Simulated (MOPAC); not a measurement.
# A workflow on C3H8Se2 (SMILES C[Se]C(C)[SeH]), part 2 of 3

MOPAC 23.2.5. The steps go on from the part before.

## (3) Vibrational wavenumbers at PM6-D3H4 (run 2)

File mol.mop:

```
force isotope thermo(100,1000,300) pm6-d3h4 aux(precision=6) threads=1

C[Se]C(C)[SeH]
C     -1.579147 +1     0.322151 +1     1.463948 +1
Se     0.372037 +1     0.440599 +1     1.426198 +1
C      0.670172 +1     0.185769 +1    -0.511424 +1
C      0.373135 +1    -1.226479 +1    -0.970633 +1
Se     2.566070 +1     0.595807 +1    -0.879807 +1
H     -1.914854 +1    -0.720780 +1     1.286014 +1
H     -1.892313 +1     0.638038 +1     2.484339 +1
H     -2.039705 +1     0.998157 +1     0.715009 +1
H      0.018878 +1     0.900254 +1    -1.066483 +1
H     -0.711933 +1    -1.459915 +1    -0.834757 +1
H      0.958635 +1    -1.991160 +1    -0.403329 +1
H      0.602693 +1    -1.347744 +1    -2.059208 +1
H      2.379005 +1     2.053606 +1    -0.838622 +1
```

Command:

```console
$ mopac mol.mop
```

mol.out (excerpt; [...] marks lines left out):

```text
MOPAC v23.2.5
PM6-D3H4 CALCULATION RESULTS
[...]
           Empirical Formula: C3 H8 Se2  =    13 atoms
      MOLECULAR POINT GROUP   :   C1
[...]
 DIPOLE           X         Y         Z       TOTAL
 POINT-CHG.    -1.042     0.827     0.278     1.358
 HYBRID        -0.643     0.172     0.397     0.775
 SUM           -1.685     0.998     0.675     2.072
          GRADIENT NORM =   0.10860
[...]
          ZERO POINT ENERGY      58.655 KCAL/MOL
[...]
 FREQUENCY            37.60         C  1 -- Se 2         +19.9% (999.0%)      0.0%
[...]
 FREQUENCY            95.65         C  1 -- H  7         +33.7% (613.0%)      1.0%
[...]
 FREQUENCY          2657.66         C  1 -- H  8         +53.2% ( 75.8%)     98.5%
[...]
 FREQUENCY          2663.25         C  3 -- H  9         +45.1% ( 68.7%)     99.9%
[...]
 FREQUENCY          2838.39         C  1 -- H  8         +33.4% ( 54.1%)     98.4%
[...]
 FREQUENCY          2842.70         C  4 -- H 10         +33.2% ( 54.2%)     97.7%
[...]
 * JOB ENDED NORMALLY *
[...]
```

Wall time 0.37 s (1 thread of Arm Neoverse N1, shared host).

## (4) The charge distribution at PM6-D3H4 (run 3)

mol.mop: that of step 3 with these lines changed.

```diff
@@ -1,4 +1,4 @@
-force isotope thermo(100,1000,300) pm6-d3h4 aux(precision=6) threads=1
+PM6-D3H4 1SCF MULLIK MULLIK DISP THREADS=1 AUX(PRECISION=6)
+PM6-D3H4 properties
 
-C[Se]C(C)[SeH]
 C     -1.579147 +1     0.322151 +1     1.463948 +1
```

Command:

```console
$ mopac mol.mop
```

mol.out:

```text
MOPAC v23.2.5
PM6-D3H4 CALCULATION RESULTS

 *  PM6-D3H4   - CORRECT DISPERSION AND HYDROGEN BOND TERMS USING THE D3H4 METHOD
 *  1SCF       - DO 1 SCF AND THEN STOP
 *  THREADS=1  - MULTI-THREADING NOT USED
 *  AUX        - OUTPUT AUXILIARY INFORMATION
 *  DISP       - PRINT DISPERSION AND HYDROGEN BOND ENERGIES
 *  MULLIK     - THE MULLIKEN ANALYSIS TO BE PERFORMED
PM6-D3H4 1SCF MULLIK MULLIK DISP THREADS=1 AUX(PRECISION=6)
 PM6-D3H4 properties

   ATOM   CHEMICAL          X               Y               Z
  NUMBER   SYMBOL      (ANGSTROMS)     (ANGSTROMS)     (ANGSTROMS)

     1       C         -1.57914700  *   0.32215100  *   1.46394800  *
     2      Se          0.37203700  *   0.44059900  *   1.42619800  *
     3       C          0.67017200  *   0.18576900  *  -0.51142400  *
     4       C          0.37313500  *  -1.22647900  *  -0.97063300  *
     5      Se          2.56607000  *   0.59580700  *  -0.87980700  *
     6       H         -1.91485400  *  -0.72078000  *   1.28601400  *
     7       H         -1.89231300  *   0.63803800  *   2.48433900  *
     8       H         -2.03970500  *   0.99815700  *   0.71500900  *
     9       H          0.01887800  *   0.90025400  *  -1.06648300  *
    10       H         -0.71193300  *  -1.45991500  *  -0.83475700  *
    11       H          0.95863500  *  -1.99116000  *  -0.40332900  *
    12       H          0.60269300  *  -1.34774400  *  -2.05920800  *
    13       H          2.37900500  *   2.05360600  *  -0.83862200  *

          CARTESIAN COORDINATES

    NO.       ATOM           X           Y           Z

     1         C         -1.5791      0.3222      1.4639
     2        Se          0.3720      0.4406      1.4262
     3         C          0.6702      0.1858     -0.5114
     4         C          0.3731     -1.2265     -0.9706
     5        Se          2.5661      0.5958     -0.8798
     6         H         -1.9149     -0.7208      1.2860
     7         H         -1.8923      0.6380      2.4843
     8         H         -2.0397      0.9982      0.7150
     9         H          0.0189      0.9003     -1.0665
    10         H         -0.7119     -1.4599     -0.8348
    11         H          0.9586     -1.9912     -0.4033
    12         H          0.6027     -1.3477     -2.0592
    13         H          2.3790      2.0536     -0.8386

           Empirical Formula: C3 H8 Se2  =    13 atoms

      MOLECULAR POINT GROUP   :   C1

      RHF CALCULATION, NO. OF DOUBLY OCCUPIED LEVELS = 16

 -------------------------------------------------------------------------------
 PM6-D3H4 1SCF MULLIK MULLIK DISP THREADS=1 AUX(PRECISION=6)
 PM6-D3H4 properties

     1SCF WAS SPECIFIED, SO BFGS WAS NOT USED
     SCF FIELD WAS ACHIEVED

                              PM6-D3H4 CALCULATION

          FINAL HEAT OF FORMATION =          7.31296 KCAL/MOL =      30.59742 KJ/MOL

          TOTAL ENERGY            =     -17507.84667 KCAL/MOL = ELECTRONIC ENERGY + CORE-CORE REPULSION
          ENERGY OF ATOMS         =      17506.29512 KCAL/MOL
                              SUM =         -1.55154 KCAL/MOL
          DISPERSION ENERGY       =         -1.11185 KCAL/MOL
          H - H CORRECTION ENERGY =          9.97635 KCAL/MOL
                              SUM =          7.31296 KCAL/MOL = FINAL HEAT OF FORMATION

          TOTAL ENERGY            =       -759.21209 EV
          ELECTRONIC ENERGY       =      -2919.26979 EV
          CORE-CORE REPULSION     =       2160.05770 EV
          COSMO AREA              =        149.85 SQUARE ANGSTROMS
          COSMO VOLUME            =        147.77 CUBIC ANGSTROMS

          IONIZATION POTENTIAL    =          8.346114 EV
          HOMO LUMO ENERGIES (EV) =         -8.346  0.025
          NO. OF FILLED LEVELS    =         16
          MOLECULAR WEIGHT        =        202.0162         POINT GROUP:  C1

          MOLECULAR DIMENSIONS (Angstroms)

            Atom       Atom       Distance
            H    13    H     7     5.59375
            H     8    H    11     3.78792
            H    12   Se     2     3.11086

          SCF CALCULATIONS        =          1

          WALL-CLOCK TIME         =      0.020 SECONDS
          COMPUTATION TIME        =      0.019 SECONDS

   ATOM   CHEMICAL          X               Y               Z
  NUMBER   SYMBOL      (ANGSTROMS)     (ANGSTROMS)     (ANGSTROMS)

     1       C         -1.57914700  *   0.32215100  *   1.46394800  *
     2      Se          0.37203700  *   0.44059900  *   1.42619800  *
     3       C          0.67017200  *   0.18576900  *  -0.51142400  *
     4       C          0.37313500  *  -1.22647900  *  -0.97063300  *
     5      Se          2.56607000  *   0.59580700  *  -0.87980700  *
     6       H         -1.91485400  *  -0.72078000  *   1.28601400  *
     7       H         -1.89231300  *   0.63803800  *   2.48433900  *
     8       H         -2.03970500  *   0.99815700  *   0.71500900  *
     9       H          0.01887800  *   0.90025400  *  -1.06648300  *
    10       H         -0.71193300  *  -1.45991500  *  -0.83475700  *
    11       H          0.95863500  *  -1.99116000  *  -0.40332900  *
    12       H          0.60269300  *  -1.34774400  *  -2.05920800  *
    13       H          2.37900500  *   2.05360600  *  -0.83862200  *

                             CARTESIAN COORDINATES

   1    C       -1.579147000     0.322151000     1.463948000
   2   Se        0.372037000     0.440599000     1.426198000
   3    C        0.670172000     0.185769000    -0.511424000
   4    C        0.373135000    -1.226479000    -0.970633000
   5   Se        2.566070000     0.595807000    -0.879807000
   6    H       -1.914854000    -0.720780000     1.286014000
   7    H       -1.892313000     0.638038000     2.484339000
   8    H       -2.039705000     0.998157000     0.715009000
   9    H        0.018878000     0.900254000    -1.066483000
  10    H       -0.711933000    -1.459915000    -0.834757000
  11    H        0.958635000    -1.991160000    -0.403329000
  12    H        0.602693000    -1.347744000    -2.059208000
  13    H        2.379005000     2.053606000    -0.838622000

           Empirical Formula: C3 H8 Se2  =    13 atoms

      MOLECULAR POINT GROUP   :   C1

                  EIGENVALUES
 -27.04346 -24.78102 -23.18912 -21.90886 -20.03377 -15.72263 -15.19445 -14.46487
 -14.00033 -13.87010 -12.78562 -12.66915 -11.35788 -11.03826  -8.57934  -8.34611
   0.02455   0.27940   1.00235   1.98069   3.90629   5.15550   5.40347   5.42643
   5.49840   5.66219   6.24882   6.41961

              NET ATOMIC CHARGES AND DIPOLE CONTRIBUTIONS

  ATOM NO.   TYPE          CHARGE      No. of ELECS.   s-Pop       p-Pop
    1          C          -0.554152        4.5542     1.09945     3.45471
    2         Se           0.016274        5.9837     1.98554     3.99818
    3          C          -0.211585        4.2116     1.11026     3.10132
    4          C          -0.449911        4.4499     1.09073     3.35919
    5         Se          -0.057066        6.0571     1.98607     4.07099
    6          H           0.172845        0.8272     0.82716
    7          H           0.179660        0.8203     0.82034
    8          H           0.169896        0.8301     0.83010
    9          H           0.158746        0.8413     0.84125
   10          H           0.154205        0.8458     0.84579
   11          H           0.170099        0.8299     0.82990
   12          H           0.159177        0.8408     0.84082
   13          H           0.091813        0.9082     0.90819
 DIPOLE           X         Y         Z       TOTAL
 POINT-CHG.    -1.065     0.096    -0.837     1.358
 HYBRID        -0.669     0.329    -0.213     0.775
 SUM           -1.734     0.425    -1.050     2.071

          ATOMIC ORBITAL ELECTRON POPULATIONS

     Atom    s        px        py        pz
    1  C   1.09945   1.07030   1.19163   1.19277
    2 Se   1.98554   0.99088   1.96230   1.04500
    3  C   1.11026   1.02744   1.05383   1.02006
    4  C   1.09073   1.16734   1.03236   1.15949
    5 Se   1.98607   1.03215   1.10590   1.93294
    6  H   0.82716
    7  H   0.82034
    8  H   0.83010
    9  H   0.84125
   10  H   0.84579
   11  H   0.82990
   12  H   0.84082
   13  H   0.90819

           MULLIKEN POPULATION ANALYSIS

        MULLIKEN POPULATIONS AND CHARGES

      NO.  ATOM   POPULATION      CHARGE
        1    C     4.677737     -0.677737
        2   Se     6.010127     -0.010127
        3    C     4.247888     -0.247888
        4    C     4.569638     -0.569638
        5   Se     6.119008     -0.119008
        6    H     0.779964      0.220036
        7    H     0.774603      0.225397
        8    H     0.784030      0.215970
        9    H     0.793733      0.206267
       10    H     0.804561      0.195439
       11    H     0.783854      0.216146
       12    H     0.798144      0.201856
       13    H     0.856713      0.143287

 *                    *
 * JOB ENDED NORMALLY *
 *                    *

 TOTAL JOB TIME:             0.03 SECONDS

 == MOPAC DONE ==
```

It took 0.04 s on 1 thread of Arm Neoverse N1, shared host.

Atomic charges (e):

| atom | program's own | Mulliken |
| --- | --- | --- |
| C1 | -0.554 | -0.678 |
| Se2 | +0.016 | -0.010 |
| C3 | -0.212 | -0.248 |
| C4 | -0.450 | -0.570 |
| Se5 | -0.057 | -0.119 |
| H6 | +0.173 | +0.220 |
| H7 | +0.180 | +0.225 |
| H8 | +0.170 | +0.216 |
| H9 | +0.159 | +0.206 |
| H10 | +0.154 | +0.195 |
| H11 | +0.170 | +0.216 |
| H12 | +0.159 | +0.202 |
| H13 | +0.092 | +0.143 |

## (5) The doublet cation: the energy at PM6-D3H4 (run 4)

File input.mop:

```
DOUBLET 1SCF DISP CHARGE=1 PM6-D3H4 AUX(PRECISION=9) THREADS=1
C3H8Se2

C     -1.579147 1     0.322151 1     1.463948 1
Se     0.372037 1     0.440599 1     1.426198 1
C      0.670172 1     0.185769 1    -0.511424 1
C      0.373135 1    -1.226479 1    -0.970633 1
Se     2.566070 1     0.595807 1    -0.879807 1
H     -1.914854 1    -0.720780 1     1.286014 1
H     -1.892313 1     0.638038 1     2.484339 1
H     -2.039705 1     0.998157 1     0.715009 1
H      0.018878 1     0.900254 1    -1.066483 1
H     -0.711933 1    -1.459915 1    -0.834757 1
H      0.958635 1    -1.991160 1    -0.403329 1
H      0.602693 1    -1.347744 1    -2.059208 1
H      2.379005 1     2.053606 1    -0.838622 1
```

Command:

```console
$ mopac input.mop
```

input.out (excerpt; [...] marks lines left out):

```text
MOPAC v23.2.5
PM6-D3H4 CALCULATION RESULTS
[...]
           Empirical Formula: C3 H8 Se2  =    13 atoms
      MOLECULAR POINT GROUP   :   C1
[...]
     SCF FIELD WAS ACHIEVED
[...]
                              SUM =        196.63755 KCAL/MOL = FINAL HEAT OF FORMATION
          TOTAL ENERGY            =       -751.00220 EV
          ELECTRONIC ENERGY       =      -2911.05989 EV
          CORE-CORE REPULSION     =       2160.05770 EV
          COSMO AREA              =        149.85 SQUARE ANGSTROMS
          COSMO VOLUME            =        147.77 CUBIC ANGSTROMS
          IONIZATION POTENTIAL    =         12.196764 EV
          ALPHA SOMO LUMO (EV)    =        -12.313 -5.031
          BETA  SOMO LUMO (EV)    =        -12.197 -7.921
          NO. OF ALPHA ELECTRONS  =         16
          NO. OF BETA  ELECTRONS  =         15
          MOLECULAR WEIGHT        =        202.0162         POINT GROUP:  C1
[...]
 DIPOLE           X         Y         Z       TOTAL
 POINT-CHG.     2.208     0.930    -3.533     4.269
 HYBRID        -0.532     0.502    -0.347     0.810
 SUM            1.676     1.432    -3.880     4.462
[...]
                    (S**2)  =    0.766594
[...]
 * JOB ENDED NORMALLY *
[...]
```

It took 0.06 s on 1 thread of Arm Neoverse N1, shared host.

(Continued in part 3 of 3.)
